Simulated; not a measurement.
# TiW: from a guess to a relaxed structure, part 3 of 3

Where does this trial cell of TiW go when cell and atoms are let free?

DFT PBE, scalar-relativistic, plane waves, PAW.

## Step 4: Spin check on a coarse mesh

input.yaml reads:

```yaml
crystal:
  lattice:
    - [0.0, 2.8898062138, 2.8898062138]
    - [2.8898062138, 0.0, 2.8898062138]
    - [2.8898062138, 2.8898062138, 0.0]
  atoms:
    - { symbol: Ti, position: [0.5, 0.5, 0.5], spin: 1.0 }
    - { symbol: W, position: [0.75, 0.75, 0.75] }
basis:
  ecutwfc: 420
kpoints:
  mp_grid: { grid: [6, 6, 6] }
hamiltonian:
  xc: pbe
scf:
  occupations: { method: gaussian, width: 0.1 }
  lower_state_search: "off"
output:
  forces: true
  stress: true
  eigenvalues: true
  populations: true
magnetization:
  spin_polarized: true
```

Command:

```console
$ dft run input.yaml --threads 1 --pin off --max-ram 2560MiB --backend cpu --events-out ev --progress --plain --runs-dir out
```

The program printed, shortened:

```text
[...]
SCF converged after 35 iterations
Magnetization: 1.6167 μB (13.8083 up, 12.1917 down)
Absolute magnetization: 1.6391 μB (∫|ρ↑−ρ↓|, with the PAW one-centre terms)
Spin contamination: 0.0194 ħ² per cell (⟨S²⟩ above its minimum at these occupations)
Per-site moments (μB) at R_I (Å): [(0.3089249908093014, 1.0323413071805316), (0.804841199661816, 1.0323413071805316)]
Free energy (F): -12878.938942 eV
[...]
  P = ⅓ Tr σ = 0.4717 GPa (4.717 kbar)
--- Band table (eV; the first three rows and the last of 32) ---
  k-point 0 ↑: bands = ["-62.6376", "-45.6589", "-27.0750", "-27.0750", "-27.0750", "-21.9800", "-21.9800", "-21.9800", "5.0547", "9.2823", "9.2823", "9.6129", "9.6129", "9.6129", "12.1808", "12.1808", "12.1808", "14.9505"]
[...]
--- Löwdin populations: 2 sites ---
  site symbol       q [e]    m [muB]
     0     Ti     11.6909     0.3432
     1      W     14.2140     1.2632
  spilling = 0.003657 (of n_electrons = 26.000000)
```

It took 11 s on 1 thread of Intel Xeon at 2.70GHz, shared host; peak memory 0.35 GiB.

Site by site:

| atom | moment in the atom's sphere (μB) | Löwdin electrons |
| --- | --- | --- |
| Ti1 | 0.31 | 11.69 |
| W2 | 0.80 | 14.21 |

The same cell is solved with trial moments on Ti. The largest site moment that stays is 0.80 μB and the cell's total 1.62 μB. The workflow keeps spin only above 0.25 μB on a site, so spin is kept from here on.

## Step 5: Final relaxation

The end of the coarse run is made exact in the group found at a tolerance of 0.06 Å and reduced to its primitive cell.

input.yaml reads:

```yaml
crystal:
  lattice:
    - [0.0, 2.8898062138, 2.8898062138]
    - [2.8898062138, 0.0, 2.8898062138]
    - [2.8898062138, 2.8898062138, 0.0]
  atoms:
    - { symbol: Ti, position: [0.5, 0.5, 0.5], spin: 0.34 }
    - { symbol: W, position: [0.75, 0.75, 0.75], spin: 0.89 }
basis:
  ecutwfc: 420
kpoints:
  mp_grid: { grid: [16, 16, 16] }
hamiltonian:
  xc: pbe
scf:
  occupations: { method: gaussian, width: 0.1 }
output:
  forces: true
  stress: true
  eigenvalues: true
  populations: true
magnetization:
  spin_polarized: true
relax:
  adjacent_minimum: "off"
  f_tol: 0.01
  max_steps: 80
  cell: { stress_tol: 0.05 }
```

Command:

```console
$ dft run input.yaml --threads 1 --pin off --max-ram 2560MiB --backend cpu --events-out ev --progress --plain --runs-dir out
```

The program printed, shortened:

```text
Warning: RAYON_NUM_THREADS=1 ignored (pool sized by the plan → 1); use --threads N
[...]
[... 4 set-up lines as earlier in the session ...]
[...]
Crystal: 2 atoms, lattice volume = 48.265 Å³
[...]
  cell:  # Å, volume = 48.5430 Å³
    - [-8.025210951810553e-34, 2.8953357526062824, 2.8953357526062824]
    - [2.8953357526062824, -5.0826336028133506e-33, 2.8953357526062824]
    - [2.8953357526062824, 2.8953357526062824, -4.6877422702639425e-33]
  atoms:
    - { symbol: Ti, position: [0.5, 0.5, 0.5] }
    - { symbol: W, position: [0.75, 0.75, 0.75] }
--- Löwdin populations: 2 sites ---
  site symbol       q [e]    m [muB]
     0     Ti     11.6890     0.2974
     1      W     14.2165     1.1522
  spilling = 0.003636 (of n_electrons = 26.000000)
```

Run time: 1.8 min. Hardware: 1 thread of Intel Xeon at 2.70GHz, shared host; peak memory 0.6 GiB.

The steps of the relaxation:

```
step  E - E(step 1) (eV/cell)  largest force component (eV/Å)  pressure (GPa)  volume (Å³)
   1                   0.0000                          0.0000            0.39        48.27
   2                  -0.0003                          0.0000            0.02        48.54
   3                  -0.0004                          0.0000            0.02        48.54
```

Step 1 is the start. Step 3 repeats the geometry before it on a plane-wave basis chosen anew for that cell, so its energy need not be comparable with the rows above.

Lengths and angles in the start's conventional setting:

|  | before | after | change |
| --- | --- | --- | --- |
| a (Å) | 5.780 | 5.791 | +0.2 % |
| b (Å) | 5.780 | 5.791 | +0.2 % |
| c (Å) | 5.780 | 5.791 | +0.2 % |
| volume (Å³/atom) | 24.13 | 24.27 | +0.6 % |
| shortest distance (Å) | 2.503 | 2.507 | +0.2 % |
| space group (0.01 Å) | F-43m | F-43m | same |

Forces and stress were held to the start's 24 operations: a distortion of lower symmetry was not tested.

Site by site:

| atom | moment in the atom's sphere (μB) | Löwdin electrons |
| --- | --- | --- |
| Ti1 | 0.27 | 11.69 |
| W2 | 0.73 | 14.22 |

## Step 6: A further run, with the input changed

input.yaml reads:

```yaml
crystal:
  lattice:
    - [0.0, 2.02673503, 2.02673503]
    - [2.02673503, 0.0, 2.02673503]
    - [2.02673503, 2.02673503, 0.0]
  atoms:
    - { symbol: Ti, position: [0.5, 0.5, 0.5], spin: 0.34 }
    - { symbol: W, position: [0.75, 0.75, 0.75], spin: 0.89 }
basis:
  ecutwfc: 420
kpoints:
  mp_grid: { grid: [16, 16, 16] }
hamiltonian:
  xc: pbe
scf:
  occupations: { method: gaussian, width: 0.1 }
  max_iter: 75
output:
  forces: true
  eigenvalues: true
  stress: true
magnetization:
  spin_polarized: true
```

Command:

```console
$ dft run input.yaml --threads 1 --pin off --max-ram 2560MiB --backend cpu --events-out ev --progress --plain --runs-dir out
```

The program printed, shortened:

```text
Warning: RAYON_NUM_THREADS=1 ignored (pool sized by the plan → 1); use --threads N
[...]
[... 4 set-up lines as earlier in the session ...]
[...]
Crystal: 2 atoms, lattice volume = 16.650 Å³
Basis set: ecut = 420 eV, 331 PW (Γ), exchange–correlation on 40×40×40 points (8 copies of the dense FFT grid, shifted against one another)
[...]
WARN: the starting moments were not kept: the SCF closed with an absolute magnetisation of 2.2e-6 μB, where they sum to 1.23 μB in size (2 sites). That is at most 0.1 of that sum. Measured as dr2_m measures the in/out step, that magnetisation stands 8.1e-13 eV from none, at or under the [...]
Fermi energy:    37.020489 eV
[...]
--- Forces (eV/Å), atoms counted from 1 ---
  atom   1  Ti    -0.00000000     0.00000000     0.00000000
  atom   2  W      0.00000000    -0.00000000     0.00000000
[...]
--- Stress (GPa, compression-positive) ---
      645.520070      -0.000000       0.000000
       -0.000000     645.520070       0.000000
        0.000000      -0.000000     645.520070
  P = ⅓ Tr σ = 645.5201 GPa (6455.201 kbar)
--- Band table (eV; the first three rows and the last of 290) ---
  k-point 0 ↑: bands = ["-39.1428", "-19.1904", "-4.9319", "-4.9319", "-4.9319", "3.7940", "3.7940", "3.7940", "27.4364", "29.3124", "29.3124", "34.9604", "34.9604", "34.9604", "42.8414", "42.8414", "42.8414", "49.1129"]
[...]
```

Wall time 16 s (1 thread of Intel Xeon at 2.70GHz, shared host); peak memory 0.43 GiB.

## Step 7: Can this result be trusted?

This run ends as converged, with warnings (seeded moment not kept). It gives a pressure of 646 GPa, far from the sound run.

The structure is squeezed far below its natural size. The shortest distance in the input is 1.76 Å, between atoms 1 (Ti) and 2 (W).

What to do: use the intended lattice or bond lengths.

| run | ending | energy change | pressure (GPa) | gap (eV) | abs. moment (μB) | force (eV/Å) | cycles | time |
| --- | --- | --- | --- | --- | --- | --- | --- | --- |
| step 5 | converged | 0 | 0.0 | 0.00 | 1.48 | 0.00 | - | 1.8 min |
| altered | converged | +11.95 eV/atom | 645.5 | 0.00 | 0.00 | 0.00 | 11 | 16 s |

Changing the structure moves the energy by +11.95 eV/atom, and the pressure goes from 0.0 to 645.5 GPa and the absolute moment goes from 1.48 to 0.00 μB.

## Step 8: Outcome

The summary covers parts 1 to 3. Changes of volume or cell count from the first structure of part 1.

| quantity | value |
| --- | --- |
| symmetry at the end (tolerance 0.05 Å) | space group F-43m (No. 216) |
| conventional cell | a = 5.791 Å, b = 5.791 Å, c = 5.791 Å, α = 90.00°, β = 90.00°, γ = 90.00° |
| volume | 24.27 Å³/atom |
| energy over the elements | +2.79 eV/atom |
| gap on the mesh | none (metal) |
| total moment | 1.46 μB/cell |

What this shows: The space group F-43m (No. 216) is kept, and the volume per atom grows by 40.3 % from the first guess. The formation energy is positive, so the separate elements lie lower. No finished test with a distortion of lower symmetry is shown, so the end may be a saddle point. The runs treat W without spin-orbit coupling. Other magnetic orders were not searched.
